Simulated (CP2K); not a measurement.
**One shape, several levels: triplet CH6O3Sn**

We compute a comparison of 3 runs (AM1, PM3, PM6) of triplet CH6O3Sn. 

Program for the calculation: CP2K 2026.2.

4 further runs of the same task are left out: 2 that didn't finish, 2 set aside as unsound or not needed.

### 1 The structure to begin with

CH6O3Sn has 11 atoms, charge 0, and is taken as a triplet. As SMILES of the parent species, `C[Sn](O)(O)O`. Geometry: relaxed at PBE0-D4/def2-TZVP. This is one conformer, not always the lowest. That shape belongs to the parent species and isn't relaxed for this state.

Bond lengths: C1–Sn2 2.109 Å, Sn2–O3 1.959 Å, Sn2–O4 1.959 Å, Sn2–O5 1.959 Å, C1–H6 1.089 Å, C1–H7 1.089 Å, C1–H8 1.089 Å, O3–H9 0.961 Å, O4–H10 0.961 Å, O5–H11 0.961 Å. Some angles: C1–Sn2–O3 112.6°, C1–Sn2–O4 112.6°, C1–Sn2–O5 112.6°, O3–Sn2–O4 106.2°, O3–Sn2–O5 106.2°, O4–Sn2–O5 106.2°, Sn2–C1–H6 109.0°, Sn2–C1–H7 109.1°, Sn2–C1–H8 109.0°, Sn2–O3–H9 111.8°.

### 2 A single-point energy at AM1 (run 1)

The input, molecule.xyz:

```xyz
11

C     -1.634780     0.821450     0.161210
Sn     0.242220    -0.121540    -0.023890
O      0.658370    -1.274060     1.505120
O      1.718000     1.160190    -0.160160
O      0.358560    -1.259930    -1.614460
H     -1.512400     1.751180     0.714920
H     -2.026840     1.031120    -0.832930
H     -2.314250     0.158830     0.695300
H      1.532360    -1.093390     1.861260
H      2.293460     0.964390    -0.904370
H      0.685300    -2.138250    -1.402000
```

The input, molecule.inp:

```
&FORCE_EVAL
   METHOD QUICKSTEP
   &DFT
      MULTIPLICITY 3
      UNRESTRICTED_KOHN_SHAM T
      &QS
         METHOD AM1
         EPS_DEFAULT 1.0E-10
         &SE
            &COULOMB
               CUTOFF [angstrom] 50
               RC_RANGE [angstrom] 0
            &END COULOMB
            &EXCHANGE
               CUTOFF [angstrom] 50
               RC_RANGE [angstrom] 0
            &END EXCHANGE
         &END SE
      &END QS
      &POISSON
         PERIODIC NONE
         POISSON_SOLVER ANALYTIC
      &END POISSON
      &SCF
         SCF_GUESS ATOMIC
         EPS_SCF 1.0E-06
         MAX_SCF 150
         ADDED_MOS 2
         &DIAGONALIZATION
            ALGORITHM STANDARD
         &END DIAGONALIZATION
         &MIXING
            METHOD DIRECT_P_MIXING
            ALPHA 0.4
         &END MIXING
      &END SCF
      &PRINT
         &MOMENTS
            PERIODIC F
            REFERENCE COM
            MAX_MOMENT 1
         &END MOMENTS
         &MO ON
            ENERGIES T
            OCCUPATION_NUMBERS T
            NDIGITS 6
            &EACH
               QS_SCF 0
            &END EACH
            ADD_LAST NUMERIC
         &END MO
         &HIRSHFELD OFF
         &END HIRSHFELD
      &END PRINT
   &END DFT
   &SUBSYS
      &CELL
         ABC 14.6 13.9 13.5
         PERIODIC NONE
      &END CELL
      &TOPOLOGY
         COORD_FILE_NAME molecule.xyz
         COORD_FILE_FORMAT XYZ
         &CENTER_COORDINATES
         &END CENTER_COORDINATES
      &END TOPOLOGY
   &END SUBSYS
&END FORCE_EVAL

&GLOBAL
   PROJECT molecule
   RUN_TYPE ENERGY
   PRINT_LEVEL MEDIUM
&END GLOBAL
```

Launch:

```bash
$ OMP_NUM_THREADS=1 cp2k.psmp -i molecule.inp -o molecule.out
```

The program printed:

```text
CP2K| version string:                                       CP2K version 2026.2
[...]
 GLOBAL| Method name                                                        CP2K
[...]
 GLOBAL| Run type                                                         ENERGY
[...]
                             - Atoms:                                         11
[...]
                             - Spherical basis functions:                     26
[...]
 Number of electrons:                                                         17
[...]
     1 P_Mix/Diag. 0.40E+00    0.0     0.47442892       -38.9694560454 -3.90E+01
[...]
    19 DIIS/Diag.  0.17E-06    0.0     0.00000063       -46.0136147450 -1.88E-11
  *** SCF run converged in    19 steps ***
  Core-core repulsion energy [eV]:                           2222.82902511986231
  Core Hamiltonian energy [eV]:                             -2106.40620610813539
  Two-electron integral energy [eV]:                        -2737.03390492971585
  Electronic energy [eV]:                                   -3474.92315857299354
  Total energy [eV]:                                        -1252.09413345313101
  Atomic reference energy [eV]:                              1250.02735498409402
  Heat of formation [kcal/mol]:                               -47.66104751934520
[...]
 SE_DIPOLE| Moment [Debye]          2.25412081      -1.13144864      -0.22134776
 SE_DIPOLE| Derivative [a.u.]       0.00000000       0.00000000       0.00000000
 ENERGY| Total FORCE_EVAL ( QS ) energy [hartree]            -46.013614744971974
[...]
```

Run time: 1.7 s. Hardware: 1 thread of Intel Xeon at 2.70GHz, shared host; peak memory 0.19 GiB.

### 3 The energy at PM3 (run 2)

The input, calc.inp:

```
&GLOBAL
  PROJECT_NAME calc
  RUN_TYPE ENERGY
  PRINT_LEVEL MEDIUM
&END GLOBAL

&FORCE_EVAL
  METHOD Quickstep
  &DFT
    CHARGE 0
    MULTIPLICITY 3
    UKS T
    &QS
      METHOD PM3
      EPS_DEFAULT 1.0E-10
      &SE
        &COULOMB
          CUTOFF [angstrom] 50
          RC_RANGE [angstrom] 0
        &END COULOMB
        &EXCHANGE
          CUTOFF [angstrom] 50
          RC_RANGE [angstrom] 0
        &END EXCHANGE
      &END SE
    &END QS
    &POISSON
      PERIODIC NONE
      POISSON_SOLVER ANALYTIC
    &END POISSON
    &SCF
      SCF_GUESS ATOMIC
      EPS_SCF 1.0E-07
      MAX_SCF 100
      &DIAGONALIZATION
        ALGORITHM STANDARD
      &END DIAGONALIZATION
      &MIXING
        METHOD DIRECT_P_MIXING
        ALPHA 0.4
      &END MIXING
    &END SCF
    &PRINT
      &MOMENTS
        PERIODIC F
        REFERENCE COM
        MAX_MOMENT 1
      &END MOMENTS
      &MO ON
        ENERGIES T
        OCCUPATION_NUMBERS T
        NDIGITS 6
        &EACH
          QS_SCF 0
        &END EACH
        ADD_LAST NUMERIC
      &END MO
      &HIRSHFELD OFF
      &END HIRSHFELD
    &END PRINT
  &END DFT
  &SUBSYS
    &CELL
      ABC [angstrom] 12.6 11.9 11.5
      PERIODIC NONE
    &END CELL
    &COORD
      C     -1.634780     0.821450     0.161210
      Sn     0.242220    -0.121540    -0.023890
      O      0.658370    -1.274060     1.505120
      O      1.718000     1.160190    -0.160160
      O      0.358560    -1.259930    -1.614460
      H     -1.512400     1.751180     0.714920
      H     -2.026840     1.031120    -0.832930
      H     -2.314250     0.158830     0.695300
      H      1.532360    -1.093390     1.861260
      H      2.293460     0.964390    -0.904370
      H      0.685300    -2.138250    -1.402000
    &END COORD
    &TOPOLOGY
      &CENTER_COORDINATES
      &END CENTER_COORDINATES
    &END TOPOLOGY
  &END SUBSYS
&END FORCE_EVAL
```

Launch:

```bash
$ OMP_NUM_THREADS=1 cp2k.psmp calc.inp > calc.out
```

The program printed:

```text
CP2K| version string:                                       CP2K version 2026.2
[...]
 GLOBAL| Method name                                                        CP2K
[...]
 GLOBAL| Run type                                                         ENERGY
[...]
                             - Atoms:                                         11
[...]
                             - Spherical basis functions:                     26
[...]
 Number of electrons:                                                         17
[...]
     1 P_Mix/Diag. 0.40E+00    0.0     0.47704085       -36.2907741257 -3.63E+01
[...]
    23 DIIS/Diag.  0.44E-07    0.0     0.00000009       -43.0701852858 -2.63E-13
  *** SCF run converged in    23 steps ***
  Core-core repulsion energy [eV]:                           2234.94214421601191
  Core Hamiltonian energy [eV]:                             -1936.36139435852215
  Two-electron integral energy [eV]:                        -2941.16018888367034
  Electronic energy [eV]:                                   -3406.94148880035755
  Total energy [eV]:                                        -1171.99934458434518
  Atomic reference energy [eV]:                              1168.42992648409404
  Heat of formation [kcal/mol]:                               -82.31274335450925
[...]
 SE_DIPOLE| Moment [Debye]          1.87871364      -0.94281586      -0.18433860
 SE_DIPOLE| Derivative [a.u.]       0.00000000       0.00000000       0.00000000
 ENERGY| Total FORCE_EVAL ( QS ) energy [hartree]            -43.070185285779367
[...]
```

It took 1.6 s on 1 thread of Intel Xeon at 2.70GHz, shared host; peak memory 0.19 GiB.

### 4 The energy at PM6 (run 3)

molecule.xyz is that of step 2.

The input, qs.inp:

```
&FORCE_EVAL
  METHOD QS
  &DFT
    MULTIPLICITY 3
    UNRESTRICTED_KOHN_SHAM T
    &QS
      METHOD PM6
      EPS_DEFAULT 1.0E-10
      &SE
        &COULOMB
          CUTOFF [angstrom] 50
          RC_RANGE [angstrom] 0
        &END COULOMB
        &EXCHANGE
          CUTOFF [angstrom] 50
          RC_RANGE [angstrom] 0
        &END EXCHANGE
      &END SE
    &END QS
    &POISSON
      PERIODIC NONE
      POISSON_SOLVER ANALYTIC
    &END POISSON
    &SCF
      SCF_GUESS ATOMIC
      EPS_SCF 1.0E-07
      MAX_SCF 40
      &OT
        MINIMIZER CG
        PRECONDITIONER FULL_SINGLE_INVERSE
      &END OT
      &OUTER_SCF
        EPS_SCF 1.0E-07
        MAX_SCF 10
      &END OUTER_SCF
    &END SCF
    &PRINT
      &MOMENTS
        PERIODIC F
        REFERENCE COM
        MAX_MOMENT 1
      &END MOMENTS
      &MO_CUBES
        NLUMO 3
        NHOMO -1
        WRITE_CUBE F
      &END MO_CUBES
      &HIRSHFELD OFF
      &END HIRSHFELD
    &END PRINT
  &END DFT
  &SUBSYS
    &CELL
      ABC 20.6 19.9 19.5
      PERIODIC NONE
    &END CELL
    &TOPOLOGY
      COORD_FILE_NAME molecule.xyz
      COORD_FILE_FORMAT XYZ
      &CENTER_COORDINATES
      &END CENTER_COORDINATES
    &END TOPOLOGY
  &END SUBSYS
&END FORCE_EVAL

&GLOBAL
  PROJECT_NAME qs
  RUN_TYPE ENERGY
  PRINT_LEVEL MEDIUM
&END GLOBAL
```

Launch:

```bash
$ OMP_NUM_THREADS=1 cp2k.psmp -i qs.inp -o qs.out
```

The program printed:

```text
CP2K| version string:                                       CP2K version 2026.2
[...]
 GLOBAL| Method name                                                        CP2K
[...]
 GLOBAL| Run type                                                         ENERGY
[...]
                             - Atoms:                                         11
[...]
                             - Spherical basis functions:                     26
[...]
 Number of electrons:                                                         17
[...]
     1 OT CG       0.80E-01    0.0     0.12625721       -36.5204259339 -3.65E+01
[...]
    17 OT CG       0.72E+00    0.0     0.00000009       -42.2188636056 -5.42E-12
  *** SCF run converged in    17 steps ***
  Core-core repulsion energy [eV]:                           2168.48736177617320
  Core Hamiltonian energy [eV]:                             -1969.40761732557712
  Two-electron integral energy [eV]:                        -2695.82689602240862
  Electronic energy [eV]:                                   -3317.32106533678143
  Total energy [eV]:                                        -1148.83370356060823
  Atomic reference energy [eV]:                              1147.25008048409427
  Heat of formation [kcal/mol]:                               -36.51921859706269
[...]
 SE_DIPOLE| Moment [Debye]          2.01276912      -1.01031001      -0.19695813
 SE_DIPOLE| Derivative [a.u.]       0.00000000       0.00000000       0.00000000
 *** WARNING in qs_scf_post_se.F:140 :: Printing of MO cube files not ***
 *** implemented for Semi-Empirical method.                           ***
 ENERGY| Total FORCE_EVAL ( QS ) energy [hartree]            -42.218863605637935
[...]
```

Wall time 4.2 s (1 thread of Intel Xeon at 2.70GHz, shared host); peak memory 0.19 GiB.

### 5 All runs side by side

| run | level | SCF convergence threshold | iteration cap | energy (Eh) | dipole moment (D) | HOMO energy (eV) | heat of formation (kcal/mol) | wall time |
| --- | --- | --- | --- | --- | --- | --- | --- | --- |
| 1 | AM1 | 1e-06 | 150 | -46.013615 | 2.53 | -8.30 | -47.7 | 1.7 s |
| 2 | PM3 | 1e-07 | 100 | -43.070185 | 2.11 | -8.27 | -82.3 | 1.6 s |
| 3 | PM6 | 1e-07 | 40 | -42.218864 | 2.26 | – | -36.5 | 4.2 s |

### 6 Results

| quantity | value |
| --- | --- |
| run 3: total energy | -42.21886 Eh |
| run 3: dipole moment | 2.26 D |
| run 3: heat of formation | -36.5 kcal/mol |

The dipole moment (its size) runs from 2.11 D (PM3) to 2.53 D (AM1). Force-field and semi-empirical energies have zeros of their own, so their totals don't compare. All runs together took 7.5 s, the longest 4.2 s.
